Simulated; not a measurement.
# CsMnH5: from a guess to a relaxed structure

Where does this trial cell of CsMnH5 go when cell and atoms are let free?

Method: DFT PBE, scalar-relativistic, plane waves, PAW.

### 1 Starting point

It takes space group F-43m (No. 216, cubic). Conventional cell: a = 7.448 Å, b = 7.448 Å, c = 7.448 Å, α = 90.00°, β = 90.00°, γ = 90.00°. Cs (site symmetry -43m) is surrounded by 16 H at 3.23 to 3.26 Å and 4 Mn at 3.23 Å. Around Mn (site symmetry -43m) lie 12 H at 3.04 Å and 4 Cs at 3.23 Å. H (site symmetry 3m) has 3 H at 1.59 Å as nearest neighbours. H (site symmetry -43m) is surrounded by 4 H at 2.25 Å and 4 Cs at 3.23 Å.

Coordinates:

```
CELL_PARAMETERS angstrom
0.00000 3.72414 3.72414
3.72414 0.00000 3.72414
3.72414 3.72414 0.00000
ATOMIC_POSITIONS crystal
Cs 0.00000 0.00000 0.00000
Mn 0.25000 0.25000 0.25000
H 0.57526 0.57526 0.57526
H 0.57526 0.57526 0.27421
H 0.57526 0.27421 0.57526
H 0.27421 0.57526 0.57526
H 0.75000 0.75000 0.75000
```

A structure generator made this guess: random cell by space group and Wyckoff sites (F-43m, No. 216). The dimensions are guesses.

### 2 Probe: one point on a coarse mesh

Input file input.yaml:

```yaml
crystal:
  lattice:
    - [0.0, 3.72413981, 3.72413981]
    - [3.72413981, 0.0, 3.72413981]
    - [3.72413981, 3.72413981, 0.0]
  atoms:
    - { symbol: Cs, position: [0.0, 0.0, 0.0] }
    - { symbol: Mn, position: [0.25, 0.25, 0.25], spin: 4.0 }
    - { symbol: H, position: [0.57526463, 0.57526463, 0.57526463] }
    - { symbol: H, position: [0.57526463, 0.57526463, 0.27420611] }
    - { symbol: H, position: [0.57526463, 0.27420611, 0.57526463] }
    - { symbol: H, position: [0.27420611, 0.57526463, 0.57526463] }
    - { symbol: H, position: [0.75, 0.75, 0.75] }
basis:
  ecutwfc: 420
kpoints:
  mp_grid: { grid: [4, 4, 4] }
hamiltonian:
  xc: pbe
scf:
  occupations: { method: gaussian, width: 0.1 }
  lower_state_search: "off"
output:
  forces: true
  stress: true
  eigenvalues: true
  populations: true
magnetization:
  spin_polarized: true
```

Started as:

```sh
$ dft run input.yaml --threads 1 --pin off --max-ram 2560MiB --backend cpu --events-out ev --progress --plain --runs-dir out
```

Standard output, cut to the lines that bear on the results:

```text
[...]
SCF converged after 13 iterations
Magnetization: 4.4399 μB (16.7199 up, 12.2801 down)
Absolute magnetization: 5.8279 μB (∫|ρ↑−ρ↓|, with the PAW one-centre terms)
Spin contamination: 0.6258 ħ² per cell (⟨S²⟩ above its minimum at these occupations)
[...]
Free energy (F): -9639.429183 eV
[...]
E sigma→0 (E₀):  -9639.419761 eV
Entropy (-TS):   -0.018844 eV (-2.692 meV/atom)
Fermi energy:    4.485261 eV
[...]
--- Forces (eV/Å), atoms counted from 1 ---
  atom   1  Cs    -0.00000000     0.00000000     0.00000000
  atom   2  Mn     0.00000000    -0.00000000     0.00000000
  atom   3  H      0.13035128     0.13035128     0.13035128
  atom   4  H     -0.13035128    -0.13035128     0.13035128
  atom   5  H     -0.13035128     0.13035128    -0.13035128
  atom   6  H      0.13035128    -0.13035128    -0.13035128
  atom   7  H      0.00000000    -0.00000000     0.00000000
[...]
--- Stress (GPa, compression-positive) ---
       -3.331078       0.000000      -0.000000
        0.000000      -3.331078       0.000000
       -0.000000       0.000000      -3.331078
  P = ⅓ Tr σ = -3.3311 GPa (-33.311 kbar)
--- Band table (eV; the first three rows and the last of 16) ---
  k-point 0 ↑: bands = ["-78.2020", "-46.9531", "-46.9531", "-46.9531", "-17.2604", "-4.2197", "-4.2197", "-4.2197", "-2.8084", "0.6819", "0.6819", "0.8367", "0.8367", "0.8367", "2.8824", "4.3217", "5.0108", "5.0108", "5.0108", "6.2085", "6.2085", "6.2085", "9.2053", "9.2053"]
[...]
--- Löwdin populations: 7 sites ---
  site symbol       q [e]    m [muB]
     0     Cs      8.3641     0.0564
     1     Mn     14.4760     4.9548
     2      H      1.1443    -0.1870
     3      H      1.1443    -0.1870
     4      H      1.1443    -0.1870
     5      H      1.1443    -0.1870
     6      H      1.2190     0.1672
  spilling = 0.012547 (of n_electrons = 29.000000)
```

It took 5.2 s on 1 thread of Arm Neoverse V2, shared host; peak memory 0.34 GiB.

Per atom:

```
atom  moment in the atom's sphere (μB)  Löwdin electrons
 Cs1                              0.04              8.36
 Mn2                              4.65             14.48
  H3                             -0.09              1.14
  H4                             -0.09              1.14
  H5                             -0.09              1.14
  H6                             -0.09              1.14
  H7                              0.12              1.22
```

The Löwdin counts miss 0.36 of the 29 electrons, which the atomic orbitals do not span, so they are no charges.

The probe gives pressure -3.3 GPa, largest force 0.23 eV/Å, gap on this mesh none (metal). A guess like this is first relaxed loosely on the coarse mesh.

### 3 A loose first relaxation

Edit input.yaml of step 2 so:

```diff
@@ -29 +29,6 @@
   spin_polarized: true
+relax:
+  adjacent_minimum: "off"
+  f_tol: 0.04
+  max_steps: 70
+  cell: { stress_tol: 0.4 }
```

Started as:

```sh
$ dft run input.yaml --threads 1 --pin off --max-ram 2560MiB --backend cpu --events-out ev --progress --plain --runs-dir out
```

Standard output:

```text
Warning: RAYON_NUM_THREADS=1 ignored (pool sized by the plan → 1); use --threads N
Engine: dft, aarch64-unknown-linux-gnu
Pseudopotentials: kind: paw
Pseudopotential: Cs, paw, valence charge 9, recommended cutoff 420 eV (normal), Cs.paw
Pseudopotential: Mn, paw, valence charge 15, recommended cutoff 420 eV (normal), Mn.paw
Pseudopotential: H, paw, valence charge 1, recommended cutoff 420 eV (normal), H.paw
Functional definition: PBE
  parameter kappa = 0.804
  parameter beta = 0.06672455060314922
  exchange = pbe_x(kappa = kappa, mu = beta*pi^2/3)
  correlation = pbe_c(beta = beta)
Crystal: 7 atoms, lattice volume = 103.302 Å³
Basis set: ecut = 420 eV, 1989 PW (Γ), exchange–correlation on 72×72×72 points (8 copies of the dense FFT grid, shifted against one another)
Bands: 24, of which v1, the nominal top of the filled ones, is band 15 counted from 1 (14 counted from 0)
Symmetry: 24 space group operations
Space group: F-43m (ITA 216), of the structure as read, at distance tolerance 4.7e-5 Å
Magnetic group: BNS 216.74 (UNI 1576), of the structure as read, at distance tolerance 4.7e-5 Å
k-points: 8 of 64 (time reversal used)
Non-local potential: Cs, projectors of the file, l = 0: 3, l = 1: 2, l = 2: 2, l = 3: 2
Non-local potential: Mn, projectors of the file, l = 0: 3, l = 1: 2, l = 2: 3, l = 3: 1
Non-local potential: H, projectors of the file, l = 0: 2, l = 1: 1
PAW form: soft (Blöchl's): semilocal exchange-correlation on the pseudo side does not see the compensation charge
PAW one-centre angular grid: Cs, 194 points (default); XC on 64 Gauss nodes
PAW one-centre angular grid: Mn, 590 points (default); XC on 64 Gauss nodes
PAW one-centre angular grid: H, 110 points (default); XC on 64 Gauss nodes
Initial density: superposition of atomic densities (chi_scale 0.1, normalization cell, long waves kept (reshape's long-wave potential 0.00 eV rms))
Starting moments: Σ|m| = 4 μB on 1 of 7 sites
Initial wavefunctions: pseudopotential atomic-orbital guess
Functional: x = pbe(κ = 0.804, μ = 0.2195149727645171), c = pbe(β = 0.06672455060314922)
SCF iter   1: F=—  HF=-9641.405228 eV  |F-HF|=—  |Δ(HF+E_count)|=         —  Δρ=5.37e-2 (↑5.21e-2 ↓5.37e-2)  dr2=1.85e1  dr2_m=3.63e-2  M=4.313 μB ∫|m|=4.757 μB  β_m=0.30  ethr=3.10e-3  ⟨swp⟩=6.0  Hψ=1858  notcnv=0  defer=2
preconditioner: auto → none  [insulator: Δε(μ)=0.185 eV  Ē_g=7.904 eV  σ=0.100 eV  W_gap=0.76  n_scr=14 (ndim 8)  ℏωp=15.9 eV  f_vac=0.000  D(μ)=2.33/eV (n_scr^D=14)  ε∞_Penn≈5.1]
SCF iter   2: F=—  HF=-9648.209210 eV  |F-HF|=—  |Δ(HF+E_count)|=    6.80e0  Δρ=2.97e-1 (↑7.14e-2 ↓2.97e-1)  dr2=1.71e2  dr2_m=1.30e1  M=0.561 μB ∫|m|=0.586 μB  β_m=0.30  ethr=3.10e-3  ⟨swp⟩=3.9  Hψ=1103  notcnv=0  defer=52
preconditioner: auto → Kerker (q_TF=auto, 2.208 Å⁻¹)  [metal: Δε(μ)=0.011 eV  Ē_g=8.590 eV  σ=0.100 eV  W_gap=0.06  n_scr=14 (ndim 8)  ℏωp=15.9 eV  f_vac=0.000  D(μ)=3.75/eV (n_scr^D=26)]
spin=Collinear: Kerker preconditioning applied to the charge; magnetization (m = ρ↑ − ρ↓) channel mixes plain (no charge-response kernel on spin).
SCF iter   3: F=—  HF=-9639.750437 eV  |F-HF|=—  |Δ(HF+E_count)|=    8.46e0  Δρ=5.22e-2 (↑1.01e-2 ↓5.22e-2)  dr2=3.73e0  dr2_m=8.38e-1  M=4.738 μB ∫|m|=5.406 μB  β_m=0.30  ethr=3.10e-3  ⟨swp⟩=3.6  Hψ=998  notcnv=0  defer=52
Mixer restart at iter 3: flushing history
spin-set hold released at iteration 3 (the charge has settled, or the pull on large starting moments outlasts its swing): the magnetisation degrees of freedom join the quasi-Newton model from the next iteration; the mixer history was flushed
SCF iter   4: F=—  HF=-9639.334881 eV  |F-HF|=—  |Δ(HF+E_count)|=   4.16e-1  Δρ=2.71e-2 (↑2.53e-2 ↓2.71e-2)  dr2=4.05e-1  dr2_m=6.25e-1  M=4.612 μB ∫|m|=5.396 μB  β_m=0.41  ethr=3.10e-3  ⟨swp⟩=2.9  Hψ=759  notcnv=0  defer=46
SCF iter   5: F=—  HF=-9639.383707 eV  |F-HF|=—  |Δ(HF+E_count)|=   4.88e-2  Δρ=1.48e-2 (↑1.17e-2 ↓1.48e-2)  dr2=1.79e-1  dr2_m=1.57e-1  M=4.569 μB ∫|m|=5.513 μB  β_m=0.55  ethr=1.40e-3  ⟨swp⟩=2.1  Hψ=609  notcnv=0  defer=46
SCF iter   6: F=—  HF=-9639.418682 eV  |F-HF|=—  |Δ(HF+E_count)|=   3.50e-2  Δρ=3.15e-3 (↑2.11e-3 ↓3.15e-3)  dr2=1.30e-2  dr2_m=3.79e-3  M=4.471 μB ∫|m|=5.644 μB  β_m=0.77  ethr=6.18e-4  ⟨swp⟩=2.1  Hψ=522  notcnv=0  defer=46
SCF iter   7: F=—  HF=-9639.427110 eV  |F-HF|=—  |Δ(HF+E_count)|=   8.43e-3  Δρ=2.87e-3 (↑6.99e-4 ↓2.87e-3)  dr2=1.16e-2  dr2_m=2.51e-3  M=4.474 μB ∫|m|=5.752 μB  β_m=0.71  ethr=4.49e-5  ⟨swp⟩=2.1  Hψ=590  notcnv=0  defer=47
SCF iter   8: F=—  HF=-9639.428613 eV  |F-HF|=—  |Δ(HF+E_count)|=   1.50e-3  Δρ=9.91e-4 (↑5.14e-4 ↓9.91e-4)  dr2=1.95e-3  dr2_m=2.29e-4  M=4.454 μB ∫|m|=5.792 μB  β_m=0.85  ethr=3.98e-5  ⟨swp⟩=1.6  Hψ=393  notcnv=0  defer=47
SCF iter   9: F=—  HF=-9639.429127 eV  |F-HF|=—  |Δ(HF+E_count)|=   5.14e-4  Δρ=4.47e-4 (↑1.57e-4 ↓4.47e-4)  dr2=1.53e-4  dr2_m=8.01e-5  M=4.440 μB ∫|m|=5.814 μB  β_m=0.93  ethr=6.71e-6  ⟨swp⟩=2.0  Hψ=463  notcnv=0  defer=47
SCF iter  10: F=—  HF=-9639.429174 eV  |F-HF|=—  |Δ(HF+E_count)|=   4.70e-5  Δρ=6.98e-5 (↑6.54e-5 ↓6.98e-5)  dr2=1.16e-5  dr2_m=2.67e-6  M=4.440 μB ∫|m|=5.822 μB  β_m=0.96  ethr=5.27e-7  ⟨swp⟩=2.0  Hψ=430  notcnv=0  defer=47
SCF iter  11: F=—  HF=-9639.429181 eV  |F-HF|=—  |Δ(HF+E_count)|=   7.18e-6  Δρ=5.14e-5 (↑4.33e-5 ↓5.14e-5)  dr2=7.59e-7  dr2_m=2.03e-6  M=4.440 μB ∫|m|=5.826 μB  β_m=0.98  ethr=4.01e-8  ⟨swp⟩=2.1  Hψ=487  notcnv=0  defer=47
SCF iter  12: F=—  HF=-9639.429183 eV  |F-HF|=—  |Δ(HF+E_count)|=   1.80e-6  Δρ=1.84e-5 (↑8.61e-6 ↓1.84e-5)  dr2=1.75e-7  dr2_m=1.56e-7  M=4.440 μB ∫|m|=5.827 μB  β_m=0.99  ethr=2.62e-9  ⟨swp⟩=2.1  Hψ=511  notcnv=0  defer=47
SCF iter  13: F=-9639.429183 eV  HF=-9639.429183 eV  |F-HF|=4.84e-8  |Δ(HF+E_count)|=   1.83e-7  Δρ=4.06e-6 (↑3.34e-6 ↓4.06e-6)  dr2=6.20e-8  dr2_m=2.04e-9  M=4.440 μB ∫|m|=5.828 μB  ethr=3.45e-10  ⟨swp⟩=10.0  Hψ=1744  notcnv=0
SCF 1 converged in 13 iterations: F = -9639.429183 eV  dr2 = 6.20e-8
relax step   1: F+E_penalty+E_count = -9639.42918277 eV  Δ(F+E_penalty+E_count) = +0.000e0 eV  max|allowed force component| = 1.304e-1 eV/Å  Δτ_max = 0.0000 Å  P = -3.331 GPa  Ω = 103.302 Å³  (13 SCF iters, dr2 threshold 1.00e-7 eV, accepted)
[... from here on, the SCF cycles and remarks between the steps are left out ...]
relax step   2: F+E_penalty+E_count = -9639.75132478 eV  Δ(F+E_penalty+E_count) = -3.221e-1 eV  max|allowed force component| = 2.357e-1 eV/Å  Δτ_max = 0.0690 Å  P = -1.882 GPa  Ω = 89.741 Å³  energy of the carried Pulay correction = +8.452e-3 eV  (12 SCF iters, dr2 threshold 7.00e-7 eV, accepted)
relax step   3: F+E_penalty+E_count = -9640.19761787 eV  Δ(F+E_penalty+E_count) = -4.463e-1 eV  max|allowed force component| = 3.541e-1 eV/Å  Δτ_max = 0.1986 Å  P = -1.452 GPa  Ω = 82.314 Å³  energy of the carried Pulay correction = +1.361e-2 eV  (10 SCF iters, dr2 threshold 7.00e-7 eV, accepted)
relax step   4: F+E_penalty+E_count = -9640.67962767 eV  Δ(F+E_penalty+E_count) = -4.820e-1 eV  max|allowed force component| = 3.569e-1 eV/Å  Δτ_max = 0.1977 Å  P = +0.285 GPa  Ω = 77.572 Å³  energy of the carried Pulay correction = +1.712e-2 eV  (10 SCF iters, dr2 threshold 7.00e-7 eV, accepted)
relax step   5: F+E_penalty+E_count = -9641.04886358 eV  Δ(F+E_penalty+E_count) = -3.692e-1 eV  max|allowed force component| = 2.095e-1 eV/Å  Δτ_max = 0.1973 Å  P = +1.006 GPa  Ω = 78.014 Å³  energy of the carried Pulay correction = +1.679e-2 eV  (8 SCF iters, dr2 threshold 7.00e-7 eV, accepted)
relax step   6: F+E_penalty+E_count = -9641.16225813 eV  Δ(F+E_penalty+E_count) = -1.134e-1 eV  max|allowed force component| = 9.495e-2 eV/Å  Δτ_max = 0.1950 Å  P = +1.261 GPa  Ω = 81.836 Å³  energy of the carried Pulay correction = +1.395e-2 eV  (8 SCF iters, dr2 threshold 7.00e-7 eV, accepted)
relax step   7: F+E_penalty+E_count = -9641.17828971 eV  Δ(F+E_penalty+E_count) = -1.603e-2 eV  max|allowed force component| = 1.075e-2 eV/Å  Δτ_max = 0.0317 Å  P = +0.433 GPa  Ω = 83.048 Å³  energy of the carried Pulay correction = +1.308e-2 eV  (6 SCF iters, dr2 threshold 7.00e-7 eV, accepted)
relax step   8: F+E_penalty+E_count = -9641.17905060 eV  Δ(F+E_penalty+E_count) = -7.609e-4 eV  max|allowed force component| = 1.087e-3 eV/Å  Δτ_max = 0.0018 Å  P = +0.008 GPa  Ω = 84.325 Å³  energy of the carried Pulay correction = +1.217e-2 eV  (6 SCF iters, dr2 threshold 4.69e-7 eV, accepted)
relax step   9: F+E_penalty+E_count = -9641.16983377 eV  Δ(F+E_penalty+E_count) = +9.217e-3 eV  max|allowed force component| = 1.003e-3 eV/Å  Δτ_max = 0.0000 Å  P = -0.050 GPa  Ω = 84.325 Å³  stress off target by 5.03e-2 GPa  SCF on the basis re-selected at this cell (its energy is not comparable with the rows above)  (6 SCF iters)
basis re-selected at this cell: Δ(F+E_penalty+E_count) = +9.217e-3 eV, ΔP = -0.058 GPa vs the last step (what re-selecting the basis moved, of the pressure what is left beyond the Pulay correction that the steps carried, after the strain that the cell walked since its last selection, with what the two solves' SCF thresholds leave and, on support functions, any second-order correction that the steps lacked; it is no measure of the basis error at this ecutwfc). This SCF's stress stands 5.03e-2 GPa from its target on what of the cell is left free (relax.cell.stress_tol is 4.00e-1 GPa) and its largest allowed force component is 1.00e-3 eV/Å (relax.f_tol is 4.00e-2 eV/Å): within both
SCF converged after 6 iterations
Magnetization: 5.0006 μB (17.0003 up, 11.9997 down)
Absolute magnetization: 5.0045 μB (∫|ρ↑−ρ↓|, with the PAW one-centre terms)
Spin contamination: 0.1277 ħ² per cell (⟨S²⟩ above its minimum at these occupations)
Per-site moments (μB) at R_I (Å): [(0.08148235265453427, 1.1800533626231673), (4.512039685420102, 1.2049829364696727), (0.004319243759701324, 0.5499480215933146), (0.004319243759701299, 0.5499480215933155), (0.004319243759701389, 0.5499480215933155), (0.004319243759701382, 0.5499480215933155), (0.012397122977428942, 0.5499480215933146)]
Free energy (F): -9641.169834 eV
Harris-Foulkes:  -9641.169834 eV  (|F-HF|=1.11e-9)
Internal energy: -9641.167254 eV  (E = F + TS)
E sigma→0 (E₀):  -9641.168544 eV
Entropy (-TS):   -0.002579 eV (-0.368 meV/atom)
Fermi energy:    5.658731 eV
--- Per-component energies (eV) ---
  E_band       = -420.285289
  E_kinetic    = 504.142686
  E_local      = -3079.645793  (includes V_loc(G=0)·N_el)
  E_nonlocal   = 291.808607
  E_hartree    = 1260.839224
  E_xc         = -326.694744
  E_vxc        = -322.071372  (∫ρ·V_xc dr)
  E_paw        = -6377.870308  (= ΣΔE_a)
  E_vpaw       = -336.191131  (= ΣTr[D̂ρ^β])
  E_aug_tail   = -0.004730  (compensation charges beyond the density's cutoff)
  E_ewald      = -1913.742196
  E_smearing   = -0.002579  (= −TS)
  E_closure    = -0.000000  (closes the sum)
  Σ components = -9641.169834   (vs F -9641.169834, Δ=0.00e0)
--- Forces (eV/Å), atoms counted from 1 ---
  atom   1  Cs    -0.00000000     0.00000000     0.00000000
  atom   2  Mn    -0.00000000    -0.00000000    -0.00000000
  atom   3  H     -0.00100347    -0.00100347    -0.00100347
  atom   4  H      0.00100347     0.00100347    -0.00100347
  atom   5  H      0.00100347    -0.00100347     0.00100347
  atom   6  H     -0.00100347     0.00100347     0.00100347
  atom   7  H     -0.00000000    -0.00000000    -0.00000000
  max |Σ_I F_I| component: 6.58e-17 eV/Å
--- Stress (GPa, compression-positive) ---
       -0.050319      -0.000000      -0.000000
       -0.000000      -0.050319       0.000000
       -0.000000       0.000000      -0.050319
  P = ⅓ Tr σ = -0.0503 GPa (-0.503 kbar)
--- Band table (eV; the first three rows and the last of 16) ---
  k-point 0 ↑: bands = ["-76.7306", "-45.4943", "-45.4943", "-45.4943", "-15.6567", "-2.6917", "-2.6917", "-2.6917", "-1.6910", "2.1209", "2.1209", "2.3844", "2.3844", "2.3844", "4.8927", "5.1164", "5.1164", "5.1164", "8.6833", "8.6833", "8.6833", "11.0255", "11.0255", "11.4233"]
  k-point 1 ↑: bands = ["-76.7306", "-45.4944", "-45.4943", "-45.4943", "-15.6299", "-3.4189", "-2.7170", "-2.7170", "-0.8672", "2.0429", "2.0429", "2.2354", "2.3721", "2.3721", "3.6338", "5.2259", "5.2259", "6.4230", "8.6101", "8.6101", "9.1410", "12.4649", "12.4649", "13.2947"]
  k-point 2 ↑: bands = ["-76.7306", "-45.4944", "-45.4943", "-45.4943", "-15.6028", "-3.8092", "-2.7427", "-2.7427", "-0.5158", "1.9910", "2.0626", "2.0626", "2.2754", "2.2754", "3.7730", "5.1855", "5.1855", "6.4671", "9.4079", "9.4079", "9.5622", "12.1083", "12.1083", "13.8250"]
  k-point 7 ↓: bands = ["-72.0438", "-40.8873", "-40.8873", "-40.8872", "-15.5160", "-3.5363", "-3.0018", "-2.8014", "0.1101", "3.0741", "4.7194", "5.3150", "6.1577", "6.2248", "6.3109", "6.3828", "6.6733", "7.4828", "10.6143", "11.8229", "11.9712", "12.5750", "12.7290", "14.2600"]
--- Relaxed structure (8 steps of the walk, 8 accepted, 1 SCFs on fresh bases) ---
  F+E_penalty+E_count = -9641.16983377 eV   max|allowed force component| = 1.003e-3 eV/Å   (the final SCF, on the basis selected at the relaxed cell)
  cell:  # Å, volume = 84.3246 Å³
    - [3.419890066222803e-33, 3.4804982363138453, 3.4804982363138453]
    - [3.4804982363138453, 5.485296865167914e-33, 3.4804982363138453]
    - [3.4804982363138453, 3.4804982363138453, 5.83242183025134e-33]
  atoms:
    - { symbol: Cs, position: [-3.718123193362683e-18, -5.489846325770405e-19, 2.395569305790722e-18] }
    - { symbol: Mn, position: [0.24999999999999997, 0.24999999999999997, 0.24999999999999997] }
    - { symbol: H, position: [0.6394227843608002, 0.6394227843608002, 0.6394227843608002] }
    - { symbol: H, position: [0.6394227843608002, 0.6394227843608002, 0.08173164691759927] }
    - { symbol: H, position: [0.6394227843608002, 0.08173164691759927, 0.6394227843608002] }
    - { symbol: H, position: [0.08173164691759927, 0.6394227843608002, 0.6394227843608002] }
    - { symbol: H, position: [0.7499999999999999, 0.7499999999999999, 0.7499999999999999] }
--- Löwdin populations: 7 sites ---
  site symbol       q [e]    m [muB]
     0     Cs      8.1738     0.1015
     1     Mn     14.1959     4.7776
     2      H      1.3356     0.0110
     3      H      1.3356     0.0110
     4      H      1.3356     0.0110
     5      H      1.3356     0.0110
     6      H      0.9126     0.0239
  spilling = 0.012939 (of n_electrons = 29.000000)
```

Wall time 36 s (1 thread of Arm Neoverse V2, shared host); peak memory 0.36 GiB.

Step by step:

```csv
step,energy from step 1 (eV/cell),largest force component (eV/Å),pressure (GPa),volume (Å³)
1,0.0000,0.1304,-3.33,103.30
2,-0.3221,0.2357,-1.88,89.74
3,-0.7684,0.3541,-1.45,82.31
4,-1.2504,0.3569,0.29,77.57
5,-1.6197,0.2095,1.01,78.01
6,-1.7331,0.0950,1.26,81.84
7,-1.7491,0.0107,0.43,83.05
8,-1.7499,0.0011,0.01,84.32
9,-1.7407,0.0010,-0.05,84.32
```

Step 1 is the start. Step 9 repeats the geometry before it on a plane-wave basis chosen anew for that cell, so its energy need not be comparable with the rows above.

Lengths and angles in the start's conventional setting:

|  | before | after | change |
| --- | --- | --- | --- |
| a (Å) | 7.448 | 6.961 | -6.5 % |
| b (Å) | 7.448 | 6.961 | -6.5 % |
| c (Å) | 7.448 | 6.961 | -6.5 % |
| volume (Å³/atom) | 14.76 | 12.05 | -18.4 % |
| shortest distance (Å) | 1.586 | 1.333 | -15.9 % |
| space group (0.01 Å) | F-43m | F-43m | same |

Forces and stress were held to the start's 24 operations: a distortion of lower symmetry was not tested.

Site by site:

```
atom  moment in the atom's sphere (μB)  Löwdin electrons
 Cs1                              0.08              8.17
 Mn2                              4.51             14.20
  H3                              0.00              1.34
  H4                              0.00              1.34
  H5                              0.00              1.34
  H6                              0.00              1.34
  H7                              0.01              0.91
```

The Löwdin counts miss 0.38 of the 29 electrons, which the atomic orbitals do not span, so they are no charges.

[end of part 1 of 2]
